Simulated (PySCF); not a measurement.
# BH₉NPSi₂: core binding energies at several levels of theory

Aim: compute the core binding energies of BH₉NPSi₂ (`[SiH3]N([SiH3])BP`) at several levels, and see how far they spread and what each costs.

Computed with PySCF 2.14.0, with density-fitted response routines of our own, on a single molecule in the gas phase. Atoms are numbered from 0 throughout.

### Step 1. The molecule as given

14 atoms, charge 0, multiplicity 1; geometry from: GFN2-xTB. The atoms were then displaced at random by about 0.01 Å, so the start is not that level's minimum.

Bonds of the start (Å): Si0–N1 1.75, N1–Si2 1.77, N1–B3 1.44, B3–P4 1.87, Si0–H5 1.48, Si0–H6 1.48, Si0–H7 1.43, Si2–H8 1.45, Si2–H9 1.49, Si2–H10 1.45, B3–H11 1.17, P4–H12 1.36, P4–H13 1.38.

### Step 2. Geometry optimisation at PBE0-D3(BJ)/def2-SVP

Job settings and geometry (Å):

```
{"job": {"xc": "PBE0", "basis": "def2-SVP", "d3": "d3bj", "grid": 1, "shake": 0.01, "kind": "geom"}, "charge": 0, "multiplicity": 1}
Si    -1.584020    -1.278570    -0.140250
N     -0.283270    -0.220490     0.367330
Si    -0.656790     1.489430     0.608560
B      1.053950    -0.721100     0.522270
P      2.504790     0.364370     0.970170
H     -2.676230    -1.117560     0.845280
H     -2.025830    -0.778930    -1.461780
H     -1.100970    -2.619890    -0.219460
H     -2.070430     1.577000     0.919950
H      0.157150     1.963910     1.756690
H     -0.326980     2.201300    -0.616450
H      1.211570    -1.879900     0.452820
H      3.439940    -0.324180     0.269570
H      2.349970     1.329530    -0.002430
```

Launch:

```bash
> OMP_NUM_THREADS=1 python probes_run.py task.json out
```

The driver reads the jobs from task.json and runs them one after another.

The log of the run:

```text
step   0  E = -1004.57699954  max force = 0.032156
step   1  E = -1004.58637315  max force = 0.009144
step   2  E = -1004.58699152  max force = 0.002580
step   3  E = -1004.58705469  max force = 0.002044
step   4  E = -1004.58715390  max force = 0.002321
step   5  E = -1004.58723293  max force = 0.001125
step   6  E = -1004.58733563  max force = 0.001050
step   7  E = -1004.58737841  max force = 0.000819
step   8  E = -1004.58740630  max force = 0.000329
step   9  E = -1004.58741195  max force = 0.000124
optimisation converged
```

Run time: 71 s. Hardware: 1 thread of Arm Neoverse V1, shared host; peak memory 0.5 GiB.

Along the way:

| step | energy from step 0 (eV) | largest force component (eV/Å) |
| --- | --- | --- |
| 0 | 0.0000 | 1.6535 |
| 1 | -0.2551 | 0.4702 |
| 2 | -0.2719 | 0.1327 |
| 3 | -0.2736 | 0.1051 |
| 4 | -0.2763 | 0.1194 |
| 5 | -0.2785 | 0.0578 |
| 6 | -0.2813 | 0.0540 |
| 7 | -0.2824 | 0.0421 |
| 8 | -0.2832 | 0.0169 |
| 9 | -0.2833 | 0.0064 |

Distances of close pairs at the start and the end, largest changes first:

| bond | before (Å) | after (Å) | change (Å) |
| --- | --- | --- | --- |
| P4–H12 | 1.356 | 1.424 | +0.067 |
| Si0–H7 | 1.428 | 1.488 | +0.060 |
| B3–P4 | 1.866 | 1.924 | +0.057 |
| P4–H13 | 1.379 | 1.427 | +0.048 |
| Si2–H8 | 1.450 | 1.493 | +0.043 |
| B3–H11 | 1.172 | 1.213 | +0.041 |
| Si2–H10 | 1.455 | 1.492 | +0.037 |
| Si0–N1 | 1.752 | 1.773 | +0.021 |

The next job starts from the end point, and lists it.

| at the end point | value |
| --- | --- |
| point group (found at 0.08 Å tolerance) | C1 |
| rotational constants (GHz, main isotopes) | 3.547, 1.357, 1.011 |
| dipole moment (D) | 1.45 |

### Step 3. X-ray photoelectron lines: SCAN, X2C

Job settings and geometry (Å):

```
{"job": {"kind": "xps"}, "charge": 0, "multiplicity": 1}
Si    -1.684771    -1.398214    -0.009556
N     -0.338611    -0.298042     0.336981
Si    -0.666825     1.439950     0.449224
B      0.972781    -0.803424     0.524988
P      2.493260     0.242252     1.069083
H     -2.677760    -1.361267     1.105944
H     -2.377614    -0.957700    -1.258244
H     -1.148886    -2.775839    -0.176911
H     -2.150932     1.601850     0.480511
H     -0.067294     1.991251     1.698392
H     -0.117125     2.168304    -0.731104
H      1.167691    -1.998439     0.454225
H      3.426793    -0.365757     0.182865
H      2.303637     1.429568     0.300067
```

Method: delta-SCF UKS SCAN, pcX-2 on the ionised atom, pcseg-1 elsewhere, spin-free X2C.

The log of the run:

```text
ground state, core basis on atom 0 (Si), 169 functions
  cycle   1  E = -1007.25719738  |g| = 4.64e-01
  cycle   2  E = -1007.15125847  |g| = 7.99e-01
  cycle   3  E = -1007.30450267  |g| = 1.24e-01
  cycle   4  E = -1007.30866869  |g| = 3.64e-02
  cycle   5  E = -1007.30911969  |g| = 6.42e-03
  cycle   6  E = -1007.30913237  |g| = 2.12e-03
  cycle   7  E = -1007.30913358  |g| = 6.70e-04
  cycle   8  E = -1007.30913477  |g| = 2.85e-04
  E(ground) = -1007.35656482 Eh
hole in Si 1s of atom 0
  cycle   1  E = -938.36194766  |g| = 4.35e+00
  cycle   2  E = -936.92973835  |g| = 2.46e+00
  cycle   3  E = -929.40817275  |g| = 2.86e+00
  cycle   4  E = -939.32461921  |g| = 4.11e-01
  cycle   5  E = -939.37606831  |g| = 2.95e-01
  cycle   6  E = -939.41173869  |g| = 1.24e-01
  cycle   7  E = -939.42066512  |g| = 2.43e-02
  cycle   8  E = -939.42094075  |g| = 9.72e-03
  cycle   9  E = -939.42100269  |g| = 3.90e-03
  cycle  10  E = -939.42101320  |g| = 1.43e-03
  cycle  11  E = -939.42101374  |g| = 4.02e-04
  E(ion) = -939.47650274 Eh   <S^2> = 0.7524   hole on atom = 1.000   binding energy = 1847.111 eV
hole in Si 2p of atom 0
  cycle   1  E = -1003.02179075  |g| = 1.23e+00
  cycle   2  E = -1001.43627804  |g| = 1.56e+00
  cycle   3  E = -1002.94295540  |g| = 7.38e-01
  cycle   4  E = -1003.31189235  |g| = 2.31e-01
  cycle   5  E = -1003.33043195  |g| = 1.88e-01
  cycle   6  E = -1003.34654419  |g| = 3.40e-02
  cycle   7  E = -1003.34718679  |g| = 1.47e-02
  cycle   8  E = -1003.34731766  |g| = 5.90e-03
  cycle   9  E = -1003.34734176  |g| = 1.19e-03
  cycle  10  E = -1003.34734495  |g| = 3.19e-04
  E(ion) = -1003.40604756 Eh   <S^2> = 0.7520   hole on atom = 1.002   binding energy = 107.499 eV
  2p3/2 = 107.267 eV   2p1/2 = 107.891 eV
ground state, core basis on atom 1 (N), 158 functions
  cycle   1  E = -1007.22773991  |g| = 7.45e-02
  cycle   2  E = -1007.22775035  |g| = 1.92e-02
  cycle   3  E = -1007.22767915  |g| = 2.66e-02
  cycle   4  E = -1007.22787382  |g| = 7.34e-03
  cycle   5  E = -1007.22788652  |g| = 5.54e-04
  cycle   6  E = -1007.22788699  |g| = 1.22e-04
  E(ground) = -1007.31491940 Eh
hole in N 1s of atom 1
  cycle   1  E = -991.63452604  |g| = 1.88e+00
  cycle   2  E = -990.33508972  |g| = 2.35e+00
  cycle   3  E = -992.20589648  |g| = 5.28e-01
  cycle   4  E = -992.22090156  |g| = 4.32e-01
  cycle   5  E = -992.36594138  |g| = 9.87e-02
  cycle   6  E = -992.37156048  |g| = 1.91e-02
  cycle   7  E = -992.37175945  |g| = 6.00e-03
  cycle   8  E = -992.37178789  |g| = 1.48e-03
  cycle   9  E = -992.37178908  |g| = 5.78e-04
  cycle  10  E = -992.37178940  |g| = 2.17e-04
  E(ion) = -992.45742436 Eh   <S^2> = 0.7671   hole on atom = 1.000   binding energy = 404.293 eV
ground state, core basis on atom 3 (B), 158 functions
  cycle   1  E = -1007.20422999  |g| = 5.84e-02
  cycle   2  E = -1007.20352785  |g| = 6.54e-02
  cycle   3  E = -1007.20449643  |g| = 2.30e-02
  cycle   4  E = -1007.20460018  |g| = 9.02e-03
  cycle   5  E = -1007.20462723  |g| = 1.21e-03
  cycle   6  E = -1007.20462518  |g| = 1.77e-04
  E(ground) = -1007.29559291 Eh
hole in B 1s of atom 3
  cycle   1  E = -999.57904989  |g| = 1.17e+00
  cycle   2  E = -997.90083301  |g| = 1.98e+00
  cycle   3  E = -999.91447210  |g| = 3.77e-01
  cycle   4  E = -999.97336032  |g| = 2.42e-01
  cycle   5  E = -999.99475891  |g| = 1.79e-01
  cycle   6  E = -1000.01454004  |g| = 3.01e-02
  cycle   7  E = -1000.01508676  |g| = 1.83e-02
  cycle   8  E = -1000.01543618  |g| = 6.93e-03
  cycle   9  E = -1000.01553510  |g| = 4.73e-03
  cycle  10  E = -1000.01558689  |g| = 2.15e-03
  cycle  11  E = -1000.01559387  |g| = 8.06e-04
  cycle  12  E = -1000.01559503  |g| = 2.85e-04
  E(ion) = -1000.10697212 Eh   <S^2> = 0.8407   hole on atom = 1.000   binding energy = 195.612 eV
ground state, core basis on atom 4 (P), 169 functions
  cycle   1  E = -1007.32461967  |g| = 3.39e-01
  cycle   2  E = -1007.32454038  |g| = 3.22e-02
  cycle   3  E = -1007.32412064  |g| = 5.05e-02
  cycle   4  E = -1007.32486428  |g| = 9.07e-03
  cycle   5  E = -1007.32488181  |g| = 3.90e-03
  cycle   6  E = -1007.32488814  |g| = 3.77e-04
  E(ground) = -1007.38410904 Eh
hole in P 1s of atom 4
  cycle   1  E = -927.17886294  |g| = 4.72e+00
  cycle   2  E = -925.44922947  |g| = 2.54e+00
  cycle   3  E = -914.15042367  |g| = 2.75e+00
  cycle   4  E = -928.16628047  |g| = 5.07e-01
  cycle   5  E = -928.21372026  |g| = 4.65e-01
  cycle   6  E = -928.32174181  |g| = 1.16e-01
  cycle   7  E = -928.32668180  |g| = 5.99e-02
  cycle   8  E = -928.32838093  |g| = 1.62e-02
  cycle   9  E = -928.32852186  |g| = 4.40e-03
  cycle  10  E = -928.32853253  |g| = 1.43e-03
  cycle  11  E = -928.32853574  |g| = 4.17e-04
  E(ion) = -928.38885434 Eh   <S^2> = 0.7519   hole on atom = 1.000   binding energy = 2149.570 eV
hole in P 2p of atom 4
  cycle   1  E = -1001.91514559  |g| = 1.38e+00
  cycle   2  E = -1000.01233596  |g| = 1.70e+00
  cycle   3  E = -1001.93949743  |g| = 6.72e-01
  cycle   4  E = -1002.27773592  |g| = 2.20e-01
  cycle   5  E = -1002.29018969  |g| = 1.83e-01
  cycle   6  E = -1002.30577222  |g| = 3.35e-02
  cycle   7  E = -1002.30626503  |g| = 1.61e-02
  cycle   8  E = -1002.30641463  |g| = 4.31e-03
  cycle   9  E = -1002.30642645  |g| = 1.37e-03
  cycle  10  E = -1002.30642672  |g| = 4.78e-04
  E(ion) = -1002.37696798 Eh   <S^2> = 0.7534   hole on atom = 1.002   binding energy = 136.251 eV
  2p3/2 = 136.022 eV   2p1/2 = 136.914 eV
```

It took 40 s on 1 thread of Arm Neoverse V1, shared host; peak memory 0.62 GiB.

The holes in one table. −ε is the ground-state orbital energy:

| hole | stands for | environment | ΔSCF (eV; 2p as the shell's mean) | −ε (eV) | ⟨S²⟩ |
| --- | --- | --- | --- | --- | --- |
| Si1s on Si0 | Si0, Si2 | silicon bonded to N, 3 H | 1847.11 | 1793.9 | 0.752 |
| Si2p on Si0 | Si0, Si2 | silicon bonded to N, 3 H | 107.47 | 96.7 | 0.752 |
| N1s on N1 | N1 | nitrogen bonded to B, 2 Si | 404.29 | 386.2 | 0.767 |
| B1s on B3 | B3 | boron bonded to N, P, H | 195.61 | 180.6 | 0.841 |
| P1s on P4 | P4 | phosphorus bonded to B, 2 H | 2149.57 | 2092.4 | 0.752 |
| P2p on P4 | P4 | phosphorus bonded to B, 2 H | 136.32 | 125.4 | 0.753 |

Each hole run stands for the others of its class of like atoms.

With the spin-orbit splitting: Si0 2p3/2 107.27, 2p1/2 107.89 eV; P4 2p3/2 136.02, 2p1/2 136.91 eV. The table gives each 2p level as the mean over the whole 2p shell (two parts 2p3/2, one part 2p1/2), which differs a little from the single hole in the log.

### Step 4. Core holes by ΔSCF: B3LYP, X2C

Settings changed since step 3:

```diff
@@ -1,2 +1,2 @@
-{"job": {"kind": "xps"}, "charge": 0, "multiplicity": 1}
+{"job": {"kind": "xps", "xc": "B3LYP"}, "charge": 0, "multiplicity": 1}
 Si    -1.684771    -1.398214    -0.009556
```

Level: delta-SCF UKS B3LYP, pcX-2 on the ionised atom, pcseg-1 elsewhere, spin-free X2C.

The log of the run:

```text
ground state, core basis on atom 0 (Si), 169 functions
  cycle   1  E = -1007.35498124  |g| = 3.93e-01
  cycle   2  E = -1007.30411545  |g| = 6.15e-01
  cycle   3  E = -1007.38945091  |g| = 8.30e-02
  cycle   4  E = -1007.39117586  |g| = 2.28e-02
  cycle   5  E = -1007.39133960  |g| = 4.66e-03
  cycle   6  E = -1007.39134552  |g| = 1.39e-03
  cycle   7  E = -1007.39134496  |g| = 2.57e-04
  E(ground) = -1007.39184953 Eh
hole in Si 1s of atom 0
  cycle   1  E = -938.48204115  |g| = 4.39e+00
  cycle   2  E = -937.35001293  |g| = 2.38e+00
  cycle   3  E = -932.75043688  |g| = 2.70e+00
  cycle   4  E = -939.47501280  |g| = 3.88e-01
  cycle   5  E = -939.53906911  |g| = 1.99e-01
  cycle   6  E = -939.55539952  |g| = 9.38e-02
  cycle   7  E = -939.55966173  |g| = 2.35e-02
  cycle   8  E = -939.55996512  |g| = 5.71e-03
  cycle   9  E = -939.55998694  |g| = 1.98e-03
  cycle  10  E = -939.55998908  |g| = 5.05e-04
  cycle  11  E = -939.55998844  |g| = 1.48e-04
  E(ion) = -939.56055966 Eh   <S^2> = 0.7518   hole on atom = 1.000   binding energy = 1845.783 eV
hole in Si 2p of atom 0
  cycle   1  E = -1003.11171719  |g| = 1.22e+00
  cycle   2  E = -1001.89955352  |g| = 1.50e+00
  cycle   3  E = -1003.19083405  |g| = 5.79e-01
  cycle   4  E = -1003.42284386  |g| = 1.73e-01
  cycle   5  E = -1003.43112231  |g| = 1.51e-01
  cycle   6  E = -1003.44103420  |g| = 2.26e-02
  cycle   7  E = -1003.44134104  |g| = 6.60e-03
  cycle   8  E = -1003.44136752  |g| = 2.46e-03
  cycle   9  E = -1003.44137271  |g| = 4.54e-04
  E(ion) = -1003.44194460 Eh   <S^2> = 0.7522   hole on atom = 1.002   binding energy = 107.482 eV
  2p3/2 = 107.252 eV   2p1/2 = 107.871 eV
ground state, core basis on atom 1 (N), 158 functions
  cycle   1  E = -1007.33512175  |g| = 5.74e-02
  cycle   2  E = -1007.33479351  |g| = 4.80e-02
  cycle   3  E = -1007.33511788  |g| = 3.14e-02
  cycle   4  E = -1007.33532644  |g| = 2.78e-03
  cycle   5  E = -1007.33532765  |g| = 2.61e-04
  E(ground) = -1007.33567580 Eh
hole in N 1s of atom 1
  cycle   1  E = -991.75704756  |g| = 1.89e+00
  cycle   2  E = -990.82913202  |g| = 2.23e+00
  cycle   3  E = -992.40782384  |g| = 3.87e-01
  cycle   4  E = -992.45002227  |g| = 2.15e-01
  cycle   5  E = -992.48390398  |g| = 5.42e-02
  cycle   6  E = -992.48556704  |g| = 5.37e-03
  cycle   7  E = -992.48558217  |g| = 2.35e-03
  cycle   8  E = -992.48558655  |g| = 4.40e-04
  E(ion) = -992.48593393 Eh   <S^2> = 0.7593   hole on atom = 1.000   binding energy = 404.082 eV
ground state, core basis on atom 3 (B), 158 functions
  cycle   1  E = -1007.31608416  |g| = 5.29e-02
  cycle   2  E = -1007.31530229  |g| = 7.42e-02
  cycle   3  E = -1007.31644331  |g| = 1.22e-02
  cycle   4  E = -1007.31647243  |g| = 4.24e-03
  cycle   5  E = -1007.31647765  |g| = 6.01e-04
  cycle   6  E = -1007.31647793  |g| = 7.53e-05
  E(ground) = -1007.31673503 Eh
hole in B 1s of atom 3
  cycle   1  E = -999.67709830  |g| = 1.18e+00
  cycle   2  E = -998.38449818  |g| = 1.83e+00
  cycle   3  E = -1000.03752482  |g| = 3.47e-01
  cycle   4  E = -1000.10115270  |g| = 1.57e-01
  cycle   5  E = -1000.11215991  |g| = 1.08e-01
  cycle   6  E = -1000.11808563  |g| = 1.62e-02
  cycle   7  E = -1000.11827464  |g| = 5.85e-03
  cycle   8  E = -1000.11831408  |g| = 2.40e-03
  cycle   9  E = -1000.11833141  |g| = 1.16e-03
  cycle  10  E = -1000.11833842  |g| = 2.86e-04
  E(ion) = -1000.11855735 Eh   <S^2> = 0.7762   hole on atom = 1.000   binding energy = 195.872 eV
ground state, core basis on atom 4 (P), 169 functions
  cycle   1  E = -1007.41567889  |g| = 1.93e-01
  cycle   2  E = -1007.41578367  |g| = 3.42e-02
  cycle   3  E = -1007.41581776  |g| = 1.93e-02
  cycle   4  E = -1007.41588468  |g| = 5.36e-03
  cycle   5  E = -1007.41589254  |g| = 1.15e-03
  cycle   6  E = -1007.41589297  |g| = 2.54e-04
  E(ground) = -1007.41640016 Eh
hole in P 1s of atom 4
  cycle   1  E = -927.34191662  |g| = 4.76e+00
  cycle   2  E = -927.68567112  |g| = 2.08e+00
  cycle   3  E = -928.22877269  |g| = 7.02e-01
  cycle   4  E = -928.41903181  |g| = 3.61e-01
  cycle   5  E = -928.47356148  |g| = 1.57e-01
  cycle   6  E = -928.48482106  |g| = 1.34e-02
  cycle   7  E = -928.48491292  |g| = 6.38e-03
  cycle   8  E = -928.48493554  |g| = 1.11e-03
  cycle   9  E = -928.48493621  |g| = 3.19e-04
  E(ion) = -928.48533744 Eh   <S^2> = 0.7517   hole on atom = 1.000   binding energy = 2147.824 eV
hole in P 2p of atom 4
  cycle   1  E = -1002.03275291  |g| = 1.37e+00
  cycle   2  E = -1002.03011111  |g| = 1.09e+00
  cycle   3  E = -1002.38521310  |g| = 2.35e-01
  cycle   4  E = -1002.40258796  |g| = 1.66e-01
  cycle   5  E = -1002.41450697  |g| = 3.60e-02
  cycle   6  E = -1002.41518717  |g| = 4.51e-03
  cycle   7  E = -1002.41519716  |g| = 7.19e-04
  cycle   8  E = -1002.41519816  |g| = 2.53e-04
  E(ion) = -1002.41559565 Eh   <S^2> = 0.7522   hole on atom = 1.002   binding energy = 136.079 eV
  2p3/2 = 135.849 eV   2p1/2 = 136.735 eV
```

Wall time 50 s (1 thread of Arm Neoverse V1, shared host); peak memory 0.67 GiB.

The holes in one table. −ε is the ground-state orbital energy:

| hole | stands for | environment | ΔSCF (eV; 2p as the shell's mean) | −ε (eV) | ⟨S²⟩ |
| --- | --- | --- | --- | --- | --- |
| Si1s on Si0 | Si0, Si2 | silicon bonded to N, 3 H | 1845.78 | 1803.5 | 0.752 |
| Si2p on Si0 | Si0, Si2 | silicon bonded to N, 3 H | 107.46 | 99.3 | 0.752 |
| N1s on N1 | N1 | nitrogen bonded to B, 2 Si | 404.08 | 389.8 | 0.759 |
| B1s on B3 | B3 | boron bonded to N, P, H | 195.87 | 184.2 | 0.776 |
| P1s on P4 | P4 | phosphorus bonded to B, 2 H | 2147.82 | 2101.8 | 0.752 |
| P2p on P4 | P4 | phosphorus bonded to B, 2 H | 136.14 | 127.6 | 0.752 |

Each hole run stands for the others of its class of like atoms.

With the spin-orbit splitting: Si0 2p3/2 107.25, 2p1/2 107.87 eV; P4 2p3/2 135.85, 2p1/2 136.73 eV. The table gives each 2p level as the mean over the whole 2p shell (two parts 2p3/2, one part 2p1/2), which differs a little from the single hole in the log.

### Step 5. X-ray photoelectron lines: PBE0, X2C

Settings changed since step 4:

```diff
@@ -1,2 +1,2 @@
-{"job": {"kind": "xps", "xc": "B3LYP"}, "charge": 0, "multiplicity": 1}
+{"job": {"kind": "xps", "xc": "PBE0"}, "charge": 0, "multiplicity": 1}
 Si    -1.684771    -1.398214    -0.009556
```

Level: delta-SCF UKS PBE0, pcX-2 on the ionised atom, pcseg-1 elsewhere, spin-free X2C.

The log of the run:

```text
ground state, core basis on atom 0 (Si), 169 functions
  cycle   1  E = -1006.80197532  |g| = 3.31e-01
  cycle   2  E = -1006.77849659  |g| = 4.65e-01
  cycle   3  E = -1006.82759313  |g| = 6.77e-02
  cycle   4  E = -1006.82868960  |g| = 1.98e-02
  cycle   5  E = -1006.82881429  |g| = 3.64e-03
  cycle   6  E = -1006.82881840  |g| = 9.90e-04
  cycle   7  E = -1006.82881755  |g| = 1.99e-04
  E(ground) = -1006.82926769 Eh
hole in Si 1s of atom 0
  cycle   1  E = -937.95094860  |g| = 4.38e+00
  cycle   2  E = -937.12044074  |g| = 2.24e+00
  cycle   3  E = -937.55906105  |g| = 1.48e+00
  cycle   4  E = -938.94358299  |g| = 4.22e-01
  cycle   5  E = -938.97894635  |g| = 3.29e-01
  cycle   6  E = -939.02781052  |g| = 4.31e-02
  cycle   7  E = -939.02885414  |g| = 1.31e-02
  cycle   8  E = -939.02897150  |g| = 3.60e-03
  cycle   9  E = -939.02897973  |g| = 6.05e-04
  cycle  10  E = -939.02898015  |g| = 2.03e-04
  E(ion) = -939.02949219 Eh   <S^2> = 0.7519   hole on atom = 1.000   binding energy = 1844.926 eV
hole in Si 2p of atom 0
  cycle   1  E = -1002.56238842  |g| = 1.22e+00
  cycle   2  E = -1001.84460543  |g| = 1.34e+00
  cycle   3  E = -1002.73999970  |g| = 4.47e-01
  cycle   4  E = -1002.88277102  |g| = 1.27e-01
  cycle   5  E = -1002.88555707  |g| = 1.12e-01
  cycle   6  E = -1002.89117161  |g| = 1.66e-02
  cycle   7  E = -1002.89133359  |g| = 3.96e-03
  cycle   8  E = -1002.89134405  |g| = 1.65e-03
  cycle   9  E = -1002.89134644  |g| = 4.71e-04
  E(ion) = -1002.89185396 Eh   <S^2> = 0.7528   hole on atom = 1.002   binding energy = 107.142 eV
  2p3/2 = 106.913 eV   2p1/2 = 107.529 eV
ground state, core basis on atom 1 (N), 158 functions
  cycle   1  E = -1006.77343226  |g| = 7.50e-02
  cycle   2  E = -1006.77322246  |g| = 3.98e-02
  cycle   3  E = -1006.77322581  |g| = 4.10e-02
  cycle   4  E = -1006.77358974  |g| = 1.77e-03
  cycle   5  E = -1006.77359162  |g| = 1.59e-04
  E(ground) = -1006.77392502 Eh
hole in N 1s of atom 1
  cycle   1  E = -991.20534758  |g| = 1.89e+00
  cycle   2  E = -990.45606941  |g| = 2.11e+00
  cycle   3  E = -991.87059707  |g| = 3.63e-01
  cycle   4  E = -991.91511495  |g| = 1.70e-01
  cycle   5  E = -991.93558856  |g| = 4.52e-02
  cycle   6  E = -991.93674459  |g| = 4.05e-03
  cycle   7  E = -991.93675612  |g| = 1.95e-03
  cycle   8  E = -991.93675940  |g| = 4.95e-04
  E(ion) = -991.93707363 Eh   <S^2> = 0.7617   hole on atom = 1.000   binding energy = 403.731 eV
ground state, core basis on atom 3 (B), 158 functions
  cycle   1  E = -1006.75411010  |g| = 6.17e-02
  cycle   2  E = -1006.75346341  |g| = 6.99e-02
  cycle   3  E = -1006.75443903  |g| = 1.80e-02
  cycle   4  E = -1006.75450937  |g| = 3.78e-03
  cycle   5  E = -1006.75451597  |g| = 4.81e-04
  E(ground) = -1006.75478572 Eh
hole in B 1s of atom 3
  cycle   1  E = -999.13756018  |g| = 1.18e+00
  cycle   2  E = -998.05014612  |g| = 1.71e+00
  cycle   3  E = -999.49861396  |g| = 3.43e-01
  cycle   4  E = -999.56636623  |g| = 1.25e-01
  cycle   5  E = -999.57406302  |g| = 8.28e-02
  cycle   6  E = -999.57754176  |g| = 1.46e-02
  cycle   7  E = -999.57771591  |g| = 6.00e-03
  cycle   8  E = -999.57778165  |g| = 3.17e-03
  cycle   9  E = -999.57782578  |g| = 1.52e-03
  cycle  10  E = -999.57784136  |g| = 3.25e-04
  E(ion) = -999.57807866 Eh   <S^2> = 0.7954   hole on atom = 1.000   binding energy = 195.288 eV
ground state, core basis on atom 4 (P), 169 functions
  cycle   1  E = -1006.85399419  |g| = 2.42e-01
  cycle   2  E = -1006.85407362  |g| = 2.37e-02
  cycle   3  E = -1006.85408633  |g| = 1.42e-02
  cycle   4  E = -1006.85411827  |g| = 4.41e-03
  cycle   5  E = -1006.85412098  |g| = 8.70e-04
  cycle   6  E = -1006.85412156  |g| = 1.50e-04
  E(ground) = -1006.85461298 Eh
hole in P 1s of atom 4
  cycle   1  E = -926.80649589  |g| = 4.76e+00
  cycle   2  E = -927.29202977  |g| = 1.93e+00
  cycle   3  E = -927.77530875  |g| = 5.88e-01
  cycle   4  E = -927.90656786  |g| = 2.92e-01
  cycle   5  E = -927.94342287  |g| = 1.16e-01
  cycle   6  E = -927.94951578  |g| = 9.46e-03
  cycle   7  E = -927.94956312  |g| = 4.09e-03
  cycle   8  E = -927.94957230  |g| = 7.07e-04
  cycle   9  E = -927.94957206  |g| = 2.81e-04
  E(ion) = -927.94997890 Eh   <S^2> = 0.7518   hole on atom = 1.000   binding energy = 2147.104 eV
hole in P 2p of atom 4
  cycle   1  E = -1001.48005331  |g| = 1.36e+00
  cycle   2  E = -1001.54751328  |g| = 9.96e-01
  cycle   3  E = -1001.84078762  |g| = 1.98e-01
  cycle   4  E = -1001.85341646  |g| = 1.37e-01
  cycle   5  E = -1001.86170537  |g| = 2.87e-02
  cycle   6  E = -1001.86213687  |g| = 3.58e-03
  cycle   7  E = -1001.86214440  |g| = 6.86e-04
  cycle   8  E = -1001.86214353  |g| = 2.31e-04
  E(ion) = -1001.86254387 Eh   <S^2> = 0.7526   hole on atom = 1.002   binding energy = 135.841 eV
  2p3/2 = 135.608 eV   2p1/2 = 136.491 eV
```

Run time: 48 s. Hardware: 1 thread of Arm Neoverse V1, shared host; peak memory 0.75 GiB.

Binding energies by hole, beside the orbital energy of the ground state; the difference holds orbital relaxation and, for a density functional, its self-interaction error:

| hole | stands for | environment | ΔSCF (eV; 2p as the shell's mean) | −ε (eV) | ⟨S²⟩ |
| --- | --- | --- | --- | --- | --- |
| Si1s on Si0 | Si0, Si2 | silicon bonded to N, 3 H | 1844.93 | 1807.2 | 0.752 |
| Si2p on Si0 | Si0, Si2 | silicon bonded to N, 3 H | 107.12 | 100.1 | 0.753 |
| N1s on N1 | N1 | nitrogen bonded to B, 2 Si | 403.73 | 391.7 | 0.762 |
| B1s on B3 | B3 | boron bonded to N, P, H | 195.29 | 185.2 | 0.795 |
| P1s on P4 | P4 | phosphorus bonded to B, 2 H | 2147.10 | 2106.0 | 0.752 |
| P2p on P4 | P4 | phosphorus bonded to B, 2 H | 135.90 | 128.6 | 0.753 |

Each hole run stands for the others of its class of like atoms.

With the spin-orbit splitting: Si0 2p3/2 106.91, 2p1/2 107.53 eV; P4 2p3/2 135.61, 2p1/2 136.49 eV. The table gives each 2p level as the mean over the whole 2p shell (two parts 2p3/2, one part 2p1/2), which differs a little from the single hole in the log.

(Continued in part 2 of 3.)
